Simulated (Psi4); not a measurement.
# MP2/aug-cc-pVDZ (sweep point 8) run of GaSiH3F2 (SMILES [F][Ga]([F])[SiH3])

What is the vertical singlet–triplet gap of GaSiH3F2 at MP2/aug-cc-pVDZ (sweep point 8)? 

Program for the calculation: Psi4 1.11.

6 further runs of the same task are left out: 2 for a known fault of the program, 2 that didn't finish, 2 set aside as unsound or not needed.

**1. The structure to begin with**

GaSiH3F2 has 7 atoms, charge 0, and is taken as a singlet. SMILES: `[F][Ga]([F])[SiH3]`. The coordinates come from a PBE0-D4/def2-TZVP relaxation.

Bond lengths: F1–Ga2 1.750 Å, Ga2–F3 1.749 Å, Ga2–Si4 2.387 Å, Si4–H5 1.483 Å, Si4–H6 1.483 Å, Si4–H7 1.484 Å. Angles: F1–Ga2–F3 110.4°, F1–Ga2–Si4 124.5°, F3–Ga2–Si4 125.2°, Ga2–Si4–H5 109.3°, Ga2–Si4–H6 108.8°, Ga2–Si4–H7 107.8°, H5–Si4–H6 110.6°, H5–Si4–H7 110.2°, H6–Si4–H7 110.0°.

**2. The energy at MP2/aug-cc-pVDZ (sweep point 8)**

calc.inp

```
memory 1600 mb

molecule geom {
  0 1
  F      0.337700    -1.716900     2.042000
  Ga     0.749800    -0.872200     0.566000
  F      2.304600    -1.409500    -0.029300
  Si    -0.636100     0.761900    -0.486900
  H      0.191200     1.594100    -1.392900
  H     -1.267600     1.599600     0.561500
  H     -1.679500     0.043100    -1.260400
  units angstrom
  symmetry c1
}

set basis aug-cc-pVDZ
set puream true
set scf_type pk
set num_frozen_docc 16
set mp2_type conv

energy('mp2')
```

Started as:

```sh
$ psi4 -n 1 calc.inp calc.out
```

calc.out:

```text
[...]
  Running in c1 symmetry.
[...]
  Nuclear repulsion =  353.836782316997471
[...]
  Multiplicity = 1
[...]
  Nalpha       = 33
  Nbeta        = 33
[...]
    Number of basis functions: 136
[...]
   @RHF iter   1: -2412.33437912012096   -4.73733e+00   7.90794e-03 ADIIS/DIIS
[...]
   @RHF iter  11: -2412.89639530819431   -7.73070e-12   6.89620e-09 DIIS
[...]
    Orbital Energies [Eh]
    ---------------------
    Doubly Occupied:
       1A   -378.913818     2A    -68.817663     3A    -48.257712
       4A    -42.588640     5A    -42.585263     6A    -42.585025
       7A    -26.259243     8A    -26.259047     9A     -6.467955
      10A     -6.166163    11A     -4.564561    12A     -4.558181
      13A     -4.557479    14A     -4.272307    15A     -4.271946
      16A     -4.271892    17A     -1.534858    18A     -1.530971
      19A     -1.266922    20A     -1.265384    21A     -1.264401
      22A     -1.260638    23A     -1.254107    24A     -0.757459
      25A     -0.680411    26A     -0.626136    27A     -0.614697
      28A     -0.611598    29A     -0.596171    30A     -0.590015
      31A     -0.515838    32A     -0.514972    33A     -0.438320
[...]
  @RHF Final Energy: -2412.89639530819431
   => Energetics <=
    Nuclear Repulsion Energy =            353.8367823169974713
    One-Electron Energy =               -4072.0267675003174190
    Two-Electron Energy =                1305.2935898751256900
    Total Energy =                      -2412.8963953081943146
[...]
 Multipole Moments:
 ------------------------------------------------------------------------------------
     Multipole            Electronic (a.u.)      Nuclear  (a.u.)        Total (a.u.)
 ------------------------------------------------------------------------------------
 L = 1.  Multiply by 2.5417464519 to convert [e a0] to [Debye]
 Dipole X            :          5.8335436           -6.6975421           -0.8639986
 Dipole Y            :         -6.7978589            7.8557275            1.0578686
 Dipole Z            :          4.4087682           -5.0778803           -0.6691122
 Magnitude           :                                                    1.5209506
[...]
	SCS-MP2 Total Energy (a.u.)        : -2413.49536766766505
	SOS-MP2 Total Energy (a.u.)        : -2413.44367182107635
	SCSN-MP2 Total Energy (a.u.)       : -2413.16934937818269
[...]
	SOS-PI-MP2 Total Energy (a.u.)     : -2413.53488457322328
[...]
	MP2 Total Energy (a.u.)            : -2413.50754660869552
[...]
```

It took 67 s on 1 thread of AMD EPYC 7R43 (Zen 3), shared host; peak memory 1 GiB.

**3. The triplet at the same level**

input.inp

```
memory 1.6 GB

molecule {
  0 3
  F      0.337700    -1.716900     2.042000
  Ga     0.749800    -0.872200     0.566000
  F      2.304600    -1.409500    -0.029300
  Si    -0.636100     0.761900    -0.486900
  H      0.191200     1.594100    -1.392900
  H     -1.267600     1.599600     0.561500
  H     -1.679500     0.043100    -1.260400
  symmetry c1
}

set basis aug-cc-pVDZ
set reference uhf
set puream true
set scf_type pk
set num_frozen_docc 16
set mp2_type conv
set maxiter 100

e_tot, wfn = energy("mp2", return_wfn=True)
```

Started as:

```sh
$ psi4 -n 1 input.inp input.out
```

input.out:

```text
[...]
  Running in c1 symmetry.
[...]
  Nuclear repulsion =  353.836782316997471
[...]
  Multiplicity = 3
[...]
  Nalpha       = 34
  Nbeta        = 32
[...]
    Number of basis functions: 136
[...]
   @UHF iter   1: -2411.73792679526923   -4.14088e+00   8.63090e-03 DIIS/ADIIS
[...]
   @UHF iter  20: -2412.71051321001187   -1.27329e-11   6.24082e-09 DIIS
[...]
   @S^2 Observed:                2.007459352E+00
[...]
    Orbital Energies [Eh]
    ---------------------
    Alpha Occupied:
       1A   -378.929949     2A    -68.890715     3A    -48.273141
       4A    -42.604384     5A    -42.602158     6A    -42.600554
       7A    -26.261660     8A    -26.260089     9A     -6.485684
      10A     -6.234874    11A     -4.581491    12A     -4.579921
      13A     -4.574299    14A     -4.347133    15A     -4.338801
      16A     -4.338041    17A     -1.537162    18A     -1.533451
      19A     -1.286579    20A     -1.284962    21A     -1.278258
      22A     -1.275053    23A     -1.274639    24A     -0.827815
      25A     -0.690515    26A     -0.628089    27A     -0.621489
      28A     -0.621174    29A     -0.605551    30A     -0.589663
      31A     -0.565290    32A     -0.558759    33A     -0.534653
      34A     -0.238456
[...]
  @UHF Final Energy: -2412.71051321001187
   => Energetics <=
    Nuclear Repulsion Energy =            353.8367823169974713
    One-Electron Energy =               -4070.4989616650836979
    Two-Electron Energy =                1303.9516661380744154
    Total Energy =                      -2412.7105132100118681
  UHF NO Occupations:
  HONO-2 :   32  A 1.9980464
  HONO-1 :   33  A 1.0000000
[...]
 Multipole Moments:
 ------------------------------------------------------------------------------------
     Multipole            Electronic (a.u.)      Nuclear  (a.u.)        Total (a.u.)
 ------------------------------------------------------------------------------------
 L = 1.  Multiply by 2.5417464519 to convert [e a0] to [Debye]
 Dipole X            :          5.2585332           -6.6975421           -1.4390089
 Dipole Y            :         -6.3032970            7.8557275            1.5524305
 Dipole Z            :          3.9819866           -5.0778803           -1.0958938
 Magnitude           :                                                    2.3836464
[...]
	SCS-MP2 Total Energy (a.u.)        : -2413.29203622220803
	SOS-MP2 Total Energy (a.u.)        : -2413.24038471050926
	SCSN-MP2 Total Energy (a.u.)       : -2412.98323319177962
[...]
	SOS-PI-MP2 Total Energy (a.u.)     : -2413.32869662725898
[...]
	MP2 Total Energy (a.u.)            : -2413.30702732885493
[...]
```

Run time: 86 s. Hardware: 1 thread of AMD EPYC 7R43 (Zen 3), shared host; peak memory 1 GiB.

**4. Outcome**

At MP2/aug-cc-pVDZ (sweep point 8), 16 core orbitals frozen:

```
                                                           quantity           value
                                              singlet: total energy  -2413.50755 Eh
                       singlet: HOMO energy (Hartree–Fock orbitals)       -11.93 eV
                       singlet: LUMO energy (Hartree–Fock orbitals)         0.59 eV
                     singlet: HOMO–LUMO gap (Hartree–Fock orbitals)        12.52 eV
              singlet: correlation energy (16 core orbitals frozen)      -611.2 mEh
                                              triplet: total energy  -2413.30703 Eh
triplet: HOMO energy (Hartree–Fock orbitals) (highest over α and β)        -6.49 eV
 triplet: LUMO energy (Hartree–Fock orbitals) (lowest over α and β)        -3.28 eV
              triplet: correlation energy (16 core orbitals frozen)      -596.5 mEh
                         triplet: ⟨S²⟩ of the reference determinant           2.007
                   vertical energy of the triplet above the singlet        5.456 eV
```

**Reading.** At this shape the triplet lies 5.46 eV (526 kJ/mol) above the singlet.
